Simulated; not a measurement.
# SnGeO4: the cell at several levels of theory, part 2 of 3

The system is SnGeO4, rutile host, a generated structure that needn't be the ground state.

Plane waves. The steps go on from the part before.

### 3 Relaxing with r2SCAN

The cell of step 2 is the starting point.

Input file input.yaml:

```yaml
crystal:
  lattice:
    - [3.3210143557, -3.2631131532, 0.0]
    - [3.3210143557, 3.2631131532, 0.0]
    - [0.0, 0.0, 3.0823298864]
  atoms:
    - { symbol: Sn, position: [0.5, 0.5, 0.5] }
    - { symbol: Ge, position: [0.0, 0.0, 0.0] }
    - { symbol: O, position: [0.1828061572, 0.1828061572, 0.5] }
    - { symbol: O, position: [0.8171938428, 0.8171938428, 0.5] }
    - { symbol: O, position: [0.707252874, 0.292747126, 0.0] }
    - { symbol: O, position: [0.292747126, 0.707252874, 0.0] }
kpoints:
  mp_grid: { grid: [6, 6, 8] }
hamiltonian:
  xc: r2scan
scf:
  occupations: { method: fermi_dirac, width: 0.02 }
relax:
  f_tol: 0.005
  cell: {}
```

Command:

```bash
> dft run input.yaml --threads 4 --pin off --max-ram 6451MiB --backend cpu --events-out ev --progress --plain --runs-dir out
```

Output:

```text
Warning: RAYON_NUM_THREADS=4 ignored (pool sized by the plan → 4); use --threads N
Engine: dft, aarch64-unknown-linux-gnu
Pseudopotentials: kind: paw
Pseudopotential: Sn, paw, valence charge 14, recommended cutoff 500 eV (meta_gga), Sn.paw
Pseudopotential: Ge, paw, valence charge 14, recommended cutoff 500 eV (meta_gga), Ge.paw
Pseudopotential: O, paw, valence charge 6, recommended cutoff 500 eV (meta_gga), O.paw
Functional definition: r2SCAN
  parameter k0 = 0.174
  parameter k1 = 0.065
  parameter a1 = 4.9479
  exchange = r2scan_x(k0 = k0, k1 = k1, a1 = a1)
  correlation = r2scan_c
Crystal: 6 atoms, lattice volume = 66.805 Å³
Basis set: ecut = 500 eV, 1689 PW (Γ), exchange–correlation on 144×144×96 points (64 copies of the dense FFT grid, shifted against one another)
Bands: 32, of which v1, the nominal top of the filled ones, is band 26 counted from 1 (25 counted from 0)
Symmetry: 8 space group operations
Space group: Cmmm (ITA 65), of the structure as read, at distance tolerance 4.1e-5 Å
k-points: 65 of 288
Non-local potential: Sn, projectors of the file, l = 0: 2, l = 1: 2, l = 2: 2, l = 3: 2
Non-local potential: Ge, projectors of the file, l = 0: 2, l = 1: 2, l = 2: 3, l = 3: 1
Non-local potential: O, projectors of the file, l = 0: 2, l = 1: 2, l = 2: 1
PAW form: soft (Blöchl's): semilocal exchange-correlation on the pseudo side does not see the compensation charge
PAW frozen core: Sn, regenerated for the run's functional (the file was generated under x = pbe(κ = 0.804, μ = 0.2195149727645171), c = pbe(β = 0.06672455060314922))
PAW frozen core: Ge, regenerated for the run's functional (the file was generated under x = pbe(κ = 0.804, μ = 0.2195149727645171), c = pbe(β = 0.06672455060314922))
PAW frozen core: O, regenerated for the run's functional (the file was generated under x = pbe(κ = 0.804, μ = 0.2195149727645171), c = pbe(β = 0.06672455060314922))
PAW one-centre angular grid: Sn, 590 points (default); XC on 249 of its mesh's 2787 points in the sphere
PAW one-centre angular grid: Ge, 590 points (default); XC on 160 Gauss nodes
PAW one-centre angular grid: O, 302 points (default); XC on 160 Gauss nodes
Initial density: superposition of atomic densities (neutral atoms: chi_scale 0, normalization atom), corrected by the library's trained network
Initial wavefunctions: pseudopotential atomic-orbital guess
Functional: x = r2scan, c = r2scan; τ floored in thin density (d = 2e-4 eV/Å³)
SCF iter   1: F=—  HF=-12616.047327 eV  |F-HF|=—  |Δ(HF+E_count)|=         —  Δρ=1.10e-2  dr2=5.16e-2  dr2_τ=2.60e-1  ethr=1.77e-3  ⟨swp⟩=6.1  Hψ=9432  notcnv=0  defer=1
preconditioner: auto → Resta (q_TF=auto, 2.617 Å⁻¹)  ε∞=3.3  [insulator: Δε(μ)=1.358 eV  Ē_g=21.754 eV  σ=0.020 eV  W_gap=1.00  n_scr=18 (ndim 8)  ℏωp=32.8 eV  f_vac=0.028  D(μ)=0.00/eV (n_scr^D=0)  ε∞_Penn≈3.3]
SCF iter   2: F=—  HF=-12616.153153 eV  |F-HF|=—  |Δ(HF+E_count)|=   1.06e-1  Δρ=6.26e-3  dr2=1.49e-2  dr2_τ=8.55e-4  ethr=9.92e-5  ⟨swp⟩=2.7  Hψ=4646  notcnv=0  defer=113
SCF iter   3: F=—  HF=-12616.152882 eV  |F-HF|=—  |Δ(HF+E_count)|=   2.71e-4  Δρ=1.35e-3  dr2=5.16e-4  dr2_τ=4.56e-5  ethr=2.87e-5  ⟨swp⟩=2.1  Hψ=3141  notcnv=0  defer=48
automatic band count: iteration 3 solves 31 bands in place of 32: the levels show a gap, and the empty bands left out lie too high to hold charge; the band table lists the bands solved (type scf.n_extra_bands for more)
SCF iter   4: F=—  HF=-12616.152647 eV  |F-HF|=—  |Δ(HF+E_count)|=   2.35e-4  Δρ=3.13e-4  dr2=6.44e-5  dr2_τ=1.52e-5  ethr=9.91e-7  ⟨swp⟩=2.0  Hψ=3713  notcnv=0  defer=48
SCF iter   5: F=—  HF=-12616.152639 eV  |F-HF|=—  |Δ(HF+E_count)|=   7.55e-6  Δρ=1.33e-4  dr2=8.06e-6  dr2_τ=7.65e-7  ethr=1.24e-7  ⟨swp⟩=2.0  Hψ=3639  notcnv=0  defer=48
SCF iter   6: F=—  HF=-12616.152643 eV  |F-HF|=—  |Δ(HF+E_count)|=   3.90e-6  Δρ=5.48e-5  dr2=1.70e-6  dr2_τ=2.01e-7  ethr=1.55e-8  ⟨swp⟩=2.6  Hψ=3308  notcnv=0  defer=48
SCF iter   7: F=—  HF=-12616.152643 eV  |F-HF|=—  |Δ(HF+E_count)|=   3.49e-7  Δρ=1.60e-5  dr2=1.19e-7  dr2_τ=1.94e-8  ethr=3.27e-9  ⟨swp⟩=2.0  Hψ=2847  notcnv=0  defer=48
SCF iter   8: F=-12616.152643 eV  HF=-12616.152643 eV  |F-HF|=2.63e-8  |Δ(HF+E_count)|=   2.13e-8  Δρ=7.75e-6  dr2=4.13e-8  dr2_τ=2.50e-9  ethr=1.92e-10  ⟨swp⟩=5.0  Hψ=7155  notcnv=0
SCF 1 converged in 8 iterations: F = -12616.152643 eV  dr2 = 4.13e-8
relax step   1: F+E_penalty+E_count = -12616.15264271 eV  Δ(F+E_penalty+E_count) = +0.000e0 eV  max|allowed force component| = 7.752e-2 eV/Å  Δτ_max = 0.0000 Å  P = -8.956 GPa  Ω = 66.805 Å³  (8 SCF iters, dr2 threshold 1.00e-7 eV, accepted)
Crystal: 6 atoms, lattice volume = 64.587 Å³
Basis set: ecut = 500 eV, 1643 PW (Γ), exchange–correlation on 144×144×96 points (64 copies of the dense FFT grid, shifted against one another)
Initial density: handed on by an earlier stage of this run
Initial wavefunctions: those handed on with the density
iter 1 solved again at ethr=3.39e-5 eV; its pass at ethr=3.10e-3 eV (dr2=1.76e-2 eV) is discarded
SCF iter   1: F=—  HF=-12616.201645 eV  |F-HF|=—  |Δ(HF+E_count)|=         —  Δρ=5.67e-3  dr2=1.72e-2  dr2_τ=4.00e-2  ethr=3.39e-5  ⟨swp⟩=1.8  Hψ=10393  notcnv=0
automatic band count: iteration 1 solves 30 bands in place of 32: the levels show a gap, and the empty bands left out lie too high to hold charge; the band table lists the bands solved (type scf.n_extra_bands for more)
preconditioner: auto → Resta (q_TF=auto, 2.631 Å⁻¹)  ε∞=3.6  [insulator: Δε(μ)=1.726 eV  Ē_g=20.805 eV  σ=0.020 eV  W_gap=1.00  n_scr=18 (ndim 8)  ℏωp=33.3 eV  f_vac=0.017  D(μ)=0.00/eV (n_scr^D=0)  ε∞_Penn≈3.6]
SCF iter   2: F=—  HF=-12616.227581 eV  |F-HF|=—  |Δ(HF+E_count)|=   2.59e-2  Δρ=2.46e-3  dr2=3.37e-3  dr2_τ=1.87e-4  ethr=3.30e-5  ⟨swp⟩=3.0  Hψ=3397  notcnv=0
SCF iter   3: F=—  HF=-12616.227342 eV  |F-HF|=—  |Δ(HF+E_count)|=   2.40e-4  Δρ=8.43e-4  dr2=3.08e-4  dr2_τ=3.17e-5  ethr=6.49e-6  ⟨swp⟩=2.1  Hψ=3100  notcnv=0
SCF iter   4: F=—  HF=-12616.227335 eV  |F-HF|=—  |Δ(HF+E_count)|=   7.13e-6  Δρ=3.98e-4  dr2=9.85e-5  dr2_τ=1.17e-5  ethr=5.91e-7  ⟨swp⟩=2.0  Hψ=3640  notcnv=0
SCF iter   5: F=—  HF=-12616.227313 eV  |F-HF|=—  |Δ(HF+E_count)|=   2.16e-5  Δρ=8.97e-5  dr2=5.19e-6  dr2_τ=4.97e-7  ethr=1.89e-7  ⟨swp⟩=2.0  Hψ=3640  notcnv=0
SCF iter   6: F=—  HF=-12616.227314 eV  |F-HF|=—  |Δ(HF+E_count)|=   6.11e-7  Δρ=5.40e-5  dr2=1.53e-6  dr2_τ=1.42e-7  ethr=9.98e-9  ⟨swp⟩=2.0  Hψ=2965  notcnv=0
SCF iter   7: F=-12616.227313 eV  HF=-12616.227313 eV  |F-HF|=4.17e-8  |Δ(HF+E_count)|=   2.90e-7  Δρ=1.85e-5  dr2=1.70e-7  dr2_τ=8.79e-9  ethr=1.15e-9  ⟨swp⟩=5.0  Hψ=6991  notcnv=0
SCF 2 converged in 7 iterations: F = -12616.227313 eV  dr2 = 1.70e-7
relax step   2: F+E_penalty+E_count = -12616.22731328 eV  Δ(F+E_penalty+E_count) = -7.467e-2 eV  max|allowed force component| = 2.964e-1 eV/Å  Δτ_max = 0.0077 Å  P = -1.842 GPa  Ω = 64.587 Å³  energy of the carried Pulay correction = +1.379e-3 eV  (7 SCF iters, dr2 threshold 6.00e-7 eV, accepted)
Crystal: 6 atoms, lattice volume = 63.975 Å³
Basis set: ecut = 500 eV, 1627 PW (Γ), exchange–correlation on 144×144×96 points (64 copies of the dense FFT grid, shifted against one another)
iter 1 solved again at ethr=4.52e-6 eV; its pass at ethr=3.10e-3 eV (dr2=2.35e-3 eV) is discarded
SCF iter   1: F=—  HF=-12616.232270 eV  |F-HF|=—  |Δ(HF+E_count)|=         —  Δρ=2.23e-3  dr2=2.33e-3  dr2_τ=1.44e-2  ethr=4.52e-6  ⟨swp⟩=2.0  Hψ=9496  notcnv=0
automatic band count: iteration 1 solves 30 bands in place of 32: the levels show a gap, and the empty bands left out lie too high to hold charge; the band table lists the bands solved (type scf.n_extra_bands for more)
preconditioner: auto → Resta (q_TF=auto, 2.636 Å⁻¹)  ε∞=3.6  [insulator: Δε(μ)=1.844 eV  Ē_g=20.874 eV  σ=0.020 eV  W_gap=1.00  n_scr=18 (ndim 8)  ℏωp=33.5 eV  f_vac=0.020  D(μ)=0.00/eV (n_scr^D=0)  ε∞_Penn≈3.6]
SCF iter   2: F=—  HF=-12616.234844 eV  |F-HF|=—  |Δ(HF+E_count)|=   2.57e-3  Δρ=1.01e-3  dr2=4.19e-4  dr2_τ=3.36e-5  ethr=4.49e-6  ⟨swp⟩=2.0  Hψ=3244  notcnv=0
SCF iter   3: F=—  HF=-12616.234814 eV  |F-HF|=—  |Δ(HF+E_count)|=   2.93e-5  Δρ=3.37e-4  dr2=4.14e-5  dr2_τ=6.18e-6  ethr=8.06e-7  ⟨swp⟩=2.0  Hψ=2771  notcnv=0
SCF iter   4: F=—  HF=-12616.234814 eV  |F-HF|=—  |Δ(HF+E_count)|=   2.17e-7  Δρ=1.16e-4  dr2=6.92e-6  dr2_τ=1.07e-6  ethr=7.96e-8  ⟨swp⟩=2.0  Hψ=3607  notcnv=0
SCF iter   5: F=—  HF=-12616.234814 eV  |F-HF|=—  |Δ(HF+E_count)|=   3.64e-8  Δρ=3.22e-5  dr2=6.30e-7  dr2_τ=5.11e-8  ethr=1.33e-8  ⟨swp⟩=2.0  Hψ=2822  notcnv=0
SCF iter   6: F=-12616.234814 eV  HF=-12616.234814 eV  |F-HF|=8.74e-8  |Δ(HF+E_count)|=   1.09e-7  Δρ=1.40e-5  dr2=1.01e-7  dr2_τ=1.25e-8  ethr=1.15e-9  ⟨swp⟩=5.0  Hψ=6717  notcnv=0
SCF 3 converged in 6 iterations: F = -12616.234814 eV  dr2 = 1.01e-7
relax step   3: F+E_penalty+E_count = -12616.23481422 eV  Δ(F+E_penalty+E_count) = -7.501e-3 eV  max|allowed force component| = 6.938e-2 eV/Å  Δτ_max = 0.0095 Å  P = +0.222 GPa  Ω = 63.975 Å³  energy of the carried Pulay correction = +1.768e-3 eV  (6 SCF iters, dr2 threshold 6.00e-7 eV, accepted)
Crystal: 6 atoms, lattice volume = 64.015 Å³
iter 1 solved again at ethr=7.07e-8 eV; its pass at ethr=3.10e-3 eV (dr2=3.68e-5 eV) is discarded
SCF iter   1: F=—  HF=-12616.235019 eV  |F-HF|=—  |Δ(HF+E_count)|=         —  Δρ=3.24e-4  dr2=3.53e-5  dr2_τ=3.29e-4  ethr=7.07e-8  ⟨swp⟩=2.1  Hψ=10034  notcnv=0
automatic band count: iteration 1 solves 30 bands in place of 32: the levels show a gap, and the empty bands left out lie too high to hold charge; the band table lists the bands solved (type scf.n_extra_bands for more)
preconditioner: auto → Resta (q_TF=auto, 2.635 Å⁻¹)  ε∞=3.6  [insulator: Δε(μ)=1.838 eV  Ē_g=20.857 eV  σ=0.020 eV  W_gap=1.00  n_scr=18 (ndim 8)  ℏωp=33.5 eV  f_vac=0.022  D(μ)=0.00/eV (n_scr^D=0)  ε∞_Penn≈3.6]
SCF iter   2: F=—  HF=-12616.235054 eV  |F-HF|=—  |Δ(HF+E_count)|=   3.53e-5  Δρ=1.59e-4  dr2=9.55e-6  dr2_τ=6.36e-7  ethr=6.78e-8  ⟨swp⟩=2.0  Hψ=2968  notcnv=0
SCF iter   3: F=—  HF=-12616.235053 eV  |F-HF|=—  |Δ(HF+E_count)|=   1.02e-6  Δρ=5.58e-5  dr2=1.23e-6  dr2_τ=2.47e-7  ethr=1.84e-8  ⟨swp⟩=2.0  Hψ=2754  notcnv=0
SCF iter   4: F=-12616.235053 eV  HF=-12616.235053 eV  |F-HF|=6.26e-9  |Δ(HF+E_count)|=   3.00e-8  Δρ=1.55e-5  dr2=1.04e-7  dr2_τ=1.52e-8  ethr=9.53e-10  ⟨swp⟩=5.0  Hψ=7186  notcnv=0
SCF 4 converged in 4 iterations: F = -12616.235053 eV  dr2 = 1.04e-7
relax step   4: F+E_penalty+E_count = -12616.23505285 eV  Δ(F+E_penalty+E_count) = -2.386e-4 eV  max|allowed force component| = 1.431e-2 eV/Å  Δτ_max = 0.0018 Å  P = +0.042 GPa  Ω = 64.015 Å³  energy of the carried Pulay correction = +1.742e-3 eV  (4 SCF iters, dr2 threshold 4.95e-7 eV, accepted)
Crystal: 6 atoms, lattice volume = 64.018 Å³
iter 1 solved again at ethr=1.17e-8 eV; its pass at ethr=3.10e-3 eV (dr2=6.11e-6 eV) is discarded
SCF iter   1: F=—  HF=-12616.235103 eV  |F-HF|=—  |Δ(HF+E_count)|=         —  Δρ=1.38e-4  dr2=6.67e-6  dr2_τ=3.51e-5  ethr=1.17e-8  ⟨swp⟩=3.0  Hψ=10753  notcnv=0
automatic band count: iteration 1 solves 30 bands in place of 32: the levels show a gap, and the empty bands left out lie too high to hold charge; the band table lists the bands solved (type scf.n_extra_bands for more)
preconditioner: auto → Resta (q_TF=auto, 2.635 Å⁻¹)  ε∞=3.6  [insulator: Δε(μ)=1.834 eV  Ē_g=20.854 eV  σ=0.020 eV  W_gap=1.00  n_scr=18 (ndim 8)  ℏωp=33.5 eV  f_vac=0.021  D(μ)=0.00/eV (n_scr^D=0)  ε∞_Penn≈3.6]
SCF iter   2: F=—  HF=-12616.235109 eV  |F-HF|=—  |Δ(HF+E_count)|=   5.70e-6  Δρ=7.18e-5  dr2=2.04e-6  dr2_τ=1.43e-7  ethr=1.17e-8  ⟨swp⟩=2.0  Hψ=2992  notcnv=0
SCF iter   3: F=-12616.235109 eV  HF=-12616.235109 eV  |F-HF|=4.25e-8  |Δ(HF+E_count)|=   7.85e-8  Δρ=1.69e-5  dr2=9.72e-8  dr2_τ=1.87e-8  ethr=3.08e-10  ⟨swp⟩=3.6  Hψ=8184  notcnv=0
SCF 5 converged in 3 iterations: F = -12616.235109 eV  dr2 = 9.72e-8
relax step   5: F+E_penalty+E_count = -12616.23510883 eV  Δ(F+E_penalty+E_count) = -5.598e-5 eV  max|allowed force component| = 9.669e-3 eV/Å  Δτ_max = 0.0004 Å  P = -0.012 GPa  Ω = 64.018 Å³  energy of the carried Pulay correction = +1.740e-3 eV  (3 SCF iters, dr2 threshold 1.60e-7 eV, accepted)
Crystal: 6 atoms, lattice volume = 64.016 Å³
iter 1 solved again at ethr=8.16e-9 eV; its pass at ethr=3.10e-3 eV (dr2=4.24e-6 eV) is discarded
SCF iter   1: F=—  HF=-12616.235110 eV  |F-HF|=—  |Δ(HF+E_count)|=         —  Δρ=1.23e-4  dr2=4.52e-6  dr2_τ=5.11e-5  ethr=8.16e-9  ⟨swp⟩=2.1  Hψ=9862  notcnv=0
automatic band count: iteration 1 solves 30 bands in place of 32: the levels show a gap, and the empty bands left out lie too high to hold charge; the band table lists the bands solved (type scf.n_extra_bands for more)
preconditioner: auto → Resta (q_TF=auto, 2.635 Å⁻¹)  ε∞=3.6  [insulator: Δε(μ)=1.831 eV  Ē_g=20.854 eV  σ=0.020 eV  W_gap=1.00  n_scr=18 (ndim 8)  ℏωp=33.5 eV  f_vac=0.021  D(μ)=0.00/eV (n_scr^D=0)  ε∞_Penn≈3.6]
SCF iter   2: F=—  HF=-12616.235112 eV  |F-HF|=—  |Δ(HF+E_count)|=   1.85e-6  Δρ=6.48e-5  dr2=1.40e-6  dr2_τ=1.04e-7  ethr=8.16e-9  ⟨swp⟩=2.0  Hψ=2931  notcnv=0
SCF iter   3: F=—  HF=-12616.235112 eV  |F-HF|=—  |Δ(HF+E_count)|=   1.42e-7  Δρ=1.84e-5  dr2=1.21e-7  dr2_τ=2.83e-8  ethr=2.70e-9  ⟨swp⟩=2.0  Hψ=2893  notcnv=0
SCF iter   4: F=—  HF=-12616.235112 eV  |F-HF|=—  |Δ(HF+E_count)|=   3.93e-9  Δρ=7.15e-6  dr2=1.36e-8  dr2_τ=1.37e-9  ethr=2.32e-10  ⟨swp⟩=2.0  Hψ=2843  notcnv=0
SCF iter   5: F=-12616.235112 eV  HF=-12616.235112 eV  |F-HF|=1.95e-10  |Δ(HF+E_count)|=   5.64e-9  Δρ=2.45e-6  dr2=2.49e-9  dr2_τ=2.93e-10  ethr=2.02e-11  ⟨swp⟩=4.2  Hψ=6444  notcnv=0
SCF 6 converged in 5 iterations: F = -12616.235112 eV  dr2 = 2.49e-9
relax step   6: F+E_penalty+E_count = -12616.23511178 eV  Δ(F+E_penalty+E_count) = -2.953e-6 eV  max|allowed force component| = 8.315e-3 eV/Å  Δτ_max = 0.0007 Å  P = -0.032 GPa  Ω = 64.016 Å³  energy of the carried Pulay correction = +1.742e-3 eV  (5 SCF iters, dr2 threshold 1.05e-8 eV, accepted)
Crystal: 6 atoms, lattice volume = 64.009 Å³
iter 1 solved again at ethr=1.88e-9 eV; its pass at ethr=3.10e-3 eV (dr2=9.75e-7 eV) is discarded
SCF iter   1: F=—  HF=-12616.235121 eV  |F-HF|=—  |Δ(HF+E_count)|=         —  Δρ=5.97e-5  dr2=1.06e-6  dr2_τ=1.01e-5  ethr=1.88e-9  ⟨swp⟩=2.6  Hψ=10076  notcnv=0
automatic band count: iteration 1 solves 30 bands in place of 32: the levels show a gap, and the empty bands left out lie too high to hold charge; the band table lists the bands solved (type scf.n_extra_bands for more)
preconditioner: auto → Resta (q_TF=auto, 2.635 Å⁻¹)  ε∞=3.6  [insulator: Δε(μ)=1.833 eV  Ē_g=20.855 eV  σ=0.020 eV  W_gap=1.00  n_scr=18 (ndim 8)  ℏωp=33.5 eV  f_vac=0.021  D(μ)=0.00/eV (n_scr^D=0)  ε∞_Penn≈3.6]
SCF iter   2: F=—  HF=-12616.235122 eV  |F-HF|=—  |Δ(HF+E_count)|=   9.83e-7  Δρ=3.11e-5  dr2=3.18e-7  dr2_τ=1.68e-8  ethr=1.88e-9  ⟨swp⟩=2.0  Hψ=2966  notcnv=0
SCF iter   3: F=—  HF=-12616.235122 eV  |F-HF|=—  |Δ(HF+E_count)|=   2.28e-8  Δρ=8.24e-6  dr2=2.74e-8  dr2_τ=5.82e-9  ethr=6.12e-10  ⟨swp⟩=2.0  Hψ=2899  notcnv=0
SCF iter   4: F=-12616.235122 eV  HF=-12616.235122 eV  |F-HF|=1.46e-10  |Δ(HF+E_count)|=   2.30e-9  Δρ=3.06e-6  dr2=3.66e-9  dr2_τ=4.96e-10  ethr=2.62e-11  ⟨swp⟩=5.0  Hψ=7158  notcnv=0
SCF 7 converged in 4 iterations: F = -12616.235122 eV  dr2 = 3.66e-9
relax step   7: F+E_penalty+E_count = -12616.23512196 eV  Δ(F+E_penalty+E_count) = -1.018e-5 eV  max|allowed force component| = 3.025e-4 eV/Å  Δτ_max = 0.0003 Å  P = +0.000 GPa  Ω = 64.009 Å³  energy of the carried Pulay correction = +1.746e-3 eV  (4 SCF iters, dr2 threshold 1.36e-8 eV, accepted)
Initial wavefunctions: pseudopotential atomic-orbital guess (no wavefunctions were taken with the density)
iter 1 solved again at ethr=2.65e-8 eV; its pass at ethr=3.10e-3 eV (dr2=1.38e-5 eV) is discarded
SCF iter   1: F=—  HF=-12616.233244 eV  |F-HF|=—  |Δ(HF+E_count)|=         —  Δρ=1.35e-4  dr2=1.13e-6  dr2_τ=4.78e-6  ethr=2.65e-8  ⟨swp⟩=3.0  Hψ=15470  notcnv=0
preconditioner: auto → Resta (q_TF=auto, 2.635 Å⁻¹)  ε∞=3.3  [insulator: Δε(μ)=1.833 eV  Ē_g=22.171 eV  σ=0.020 eV  W_gap=1.00  n_scr=18 (ndim 8)  ℏωp=33.5 eV  f_vac=0.022  D(μ)=0.00/eV (n_scr^D=0)  ε∞_Penn≈3.3]
SCF iter   2: F=—  HF=-12616.233247 eV  |F-HF|=—  |Δ(HF+E_count)|=   2.85e-6  Δρ=7.11e-5  dr2=3.53e-7  dr2_τ=3.51e-7  ethr=2.16e-9  ⟨swp⟩=2.8  Hψ=3614  notcnv=0
SCF iter   3: F=—  HF=-12616.233248 eV  |F-HF|=—  |Δ(HF+E_count)|=   6.23e-7  Δρ=1.30e-5  dr2=1.27e-8  dr2_τ=1.27e-8  ethr=6.78e-10  ⟨swp⟩=2.8  Hψ=3860  notcnv=0
SCF iter   4: F=—  HF=-12616.233248 eV  |F-HF|=—  |Δ(HF+E_count)|=   1.63e-8  Δρ=1.23e-6  dr2=5.09e-10  dr2_τ=3.45e-11  ethr=2.44e-11  ⟨swp⟩=2.0  Hψ=3770  notcnv=0
SCF iter   5: F=—  HF=-12616.233248 eV  |F-HF|=—  |Δ(HF+E_count)|=  1.96e-10  Δρ=4.70e-7  dr2=1.04e-10  dr2_τ=1.82e-11  ethr=1.00e-12  ⟨swp⟩=5.0  Hψ=8028  notcnv=0
SCF iter   6: F=-12616.233248 eV  HF=-12616.233248 eV  |F-HF|=3.64e-12  |Δ(HF+E_count)|=  1.82e-11  Δρ=1.34e-7  dr2=8.16e-12  dr2_τ=1.74e-12  ethr=1.00e-12  ⟨swp⟩=5.0  Hψ=6959  notcnv=0
SCF 8 converged in 6 iterations: F = -12616.233248 eV  dr2 = 8.16e-12
relax step   8: F+E_penalty+E_count = -12616.23324790 eV  Δ(F+E_penalty+E_count) = +1.874e-3 eV  max|allowed force component| = 1.077e-4 eV/Å  Δτ_max = 0.0000 Å  P = +0.020 GPa  Ω = 64.009 Å³  stress off target by 2.35e-2 GPa  SCF on the basis re-selected at this cell (its energy is not comparable with the rows above)  (6 SCF iters)
basis re-selected at this cell: Δ(F+E_penalty+E_count) = +1.874e-3 eV, ΔP = +0.019 GPa vs the last step (what re-selecting the basis moved, of the pressure what is left beyond the Pulay correction that the steps carried, after the strain that the cell walked since its last selection, with what the two solves' SCF thresholds leave and, on support functions, any second-order correction that the steps lacked; it is no measure of the basis error at this ecutwfc). This SCF's stress stands 2.35e-2 GPa from its target on what of the cell is left free (relax.cell.stress_tol is 5.00e-2 GPa) and its largest allowed force component is 1.08e-4 eV/Å (relax.f_tol is 5.00e-3 eV/Å): within both
SCF converged after 6 iterations
Free energy (F): -12616.233248 eV
Harris-Foulkes:  -12616.233248 eV  (|F-HF|=3.64e-12)
Internal energy: -12616.233248 eV  (E = F + TS)
E sigma→0 (E₀):  -12616.233248 eV
Fermi energy:    10.342860 eV
--- Per-component energies (eV) ---
  E_band       = -197.807034
  E_kinetic    = 1010.957732
  E_local      = -4228.960957  (includes V_loc(G=0)·N_el)
  E_nonlocal   = 588.763258
  E_hartree    = 1928.817424
  E_xc         = -733.168957
  E_vxc        = -589.533118  (∫ρ·V_xc dr)
  E_paw        = -6856.510155  (= ΣΔE_a)
  E_vpaw       = -873.285808  (= ΣTr[D̂ρ^β])
  E_aug_tail   = 0.004038  (compensation charges beyond the density's cutoff)
  E_vtau       = 36.612956  (kinetic-family band-sum trace: ∫τ·v_τ [+ j·A + Jᵃ·Aᵃ] dr)
  E_ewald      = -4325.657423
  E_core_change = -0.478210  (= ΣΔE_core)
  E_smearing   = -0.000000  (= −TS)
  E_closure    = 0.000000  (closes the sum)
  Σ components = -12616.233248   (vs F -12616.233248, Δ=0.00e0)
--- Forces (eV/Å), atoms counted from 1 ---
  atom   1  Sn     0.00000000     0.00000000     0.00000000
  atom   2  Ge     0.00000000     0.00000000     0.00000000
  atom   3  O     -0.00009498     0.00000000     0.00000000
  atom   4  O      0.00009498     0.00000000     0.00000000
  atom   5  O      0.00000000    -0.00010767     0.00000000
  atom   6  O      0.00000000     0.00010767     0.00000000
  max |Σ_I F_I| component: 2.71e-20 eV/Å
--- Stress (GPa, compression-positive) ---
        0.015936       0.000000       0.000000
        0.000000       0.020029       0.000000
        0.000000       0.000000       0.023540
  P = ⅓ Tr σ = 0.0198 GPa (0.198 kbar)
--- Relaxed structure (7 steps of the walk, 7 accepted, 1 SCFs on fresh bases) ---
  F+E_penalty+E_count = -12616.23324790 eV   max|allowed force component| = 1.077e-4 eV/Å   (the final SCF, on the basis selected at the relaxed cell)
  cell:  # Å, volume = 64.0085 Å³
    - [3.2720201986734603, -3.214018183611345, 0.0]
    - [3.2720201986734603, 3.214018183611345, 0.0]
    - [0.0, 0.0, 3.0432915951755426]
  atoms:
    - { symbol: Sn, position: [0.5, 0.5, 0.5] }
    - { symbol: Ge, position: [-3.0606297589789148e-21, -3.0606297589789148e-21, 0.0] }
    - { symbol: O, position: [0.18337244790785068, 0.18337244790785068, 0.5] }
    - { symbol: O, position: [0.8166275520921494, 0.8166275520921494, 0.5] }
    - { symbol: O, position: [0.7084517000422463, 0.29154829995775366, 0.0] }
    - { symbol: O, position: [0.29154829995775366, 0.7084517000422463, 0.0] }
```

Wall time 31 s (4 threads of Arm Neoverse V2, shared host); peak memory 0.62 GiB.

Step by step:

```tsv
step	energy change (meV/atom)	largest force (eV/Å)	pressure (GPa)	volume (Å³/atom)
1	0.0	0.0775	-8.96	11.134
2	-12.4	0.2964	-1.84	10.765
3	-13.7	0.0694	0.22	10.662
4	-13.7	0.0143	0.04	10.669
5	-13.7	0.0097	-0.01	10.670
6	-13.7	0.0083	-0.03	10.669
7	-13.7	0.0003	0.00	10.668
8	-13.4	0.0001	0.02	10.668
```

Step 8 solves the same cell on a plane-wave basis chosen anew, so the energy can jump there without a move.

The table lists every geometry solved, with passes on a fresh basis, whose energies don't compare exactly with the rows above.

|  | before | after | change |
| --- | --- | --- | --- |
| a (Å) | 6.526 | 6.428 | -1.50 % |
| b (Å) | 6.642 | 6.544 | -1.48 % |
| c (Å) | 3.082 | 3.043 | -1.27 % |
| volume (Å³/atom) | 11.134 | 10.668 | -4.19 % |
| shortest distance (Å) | 1.911 | 1.874 | -1.91 % |
| space group | Cmmm | Cmmm | same |

(Continued in part 3 of 3.)
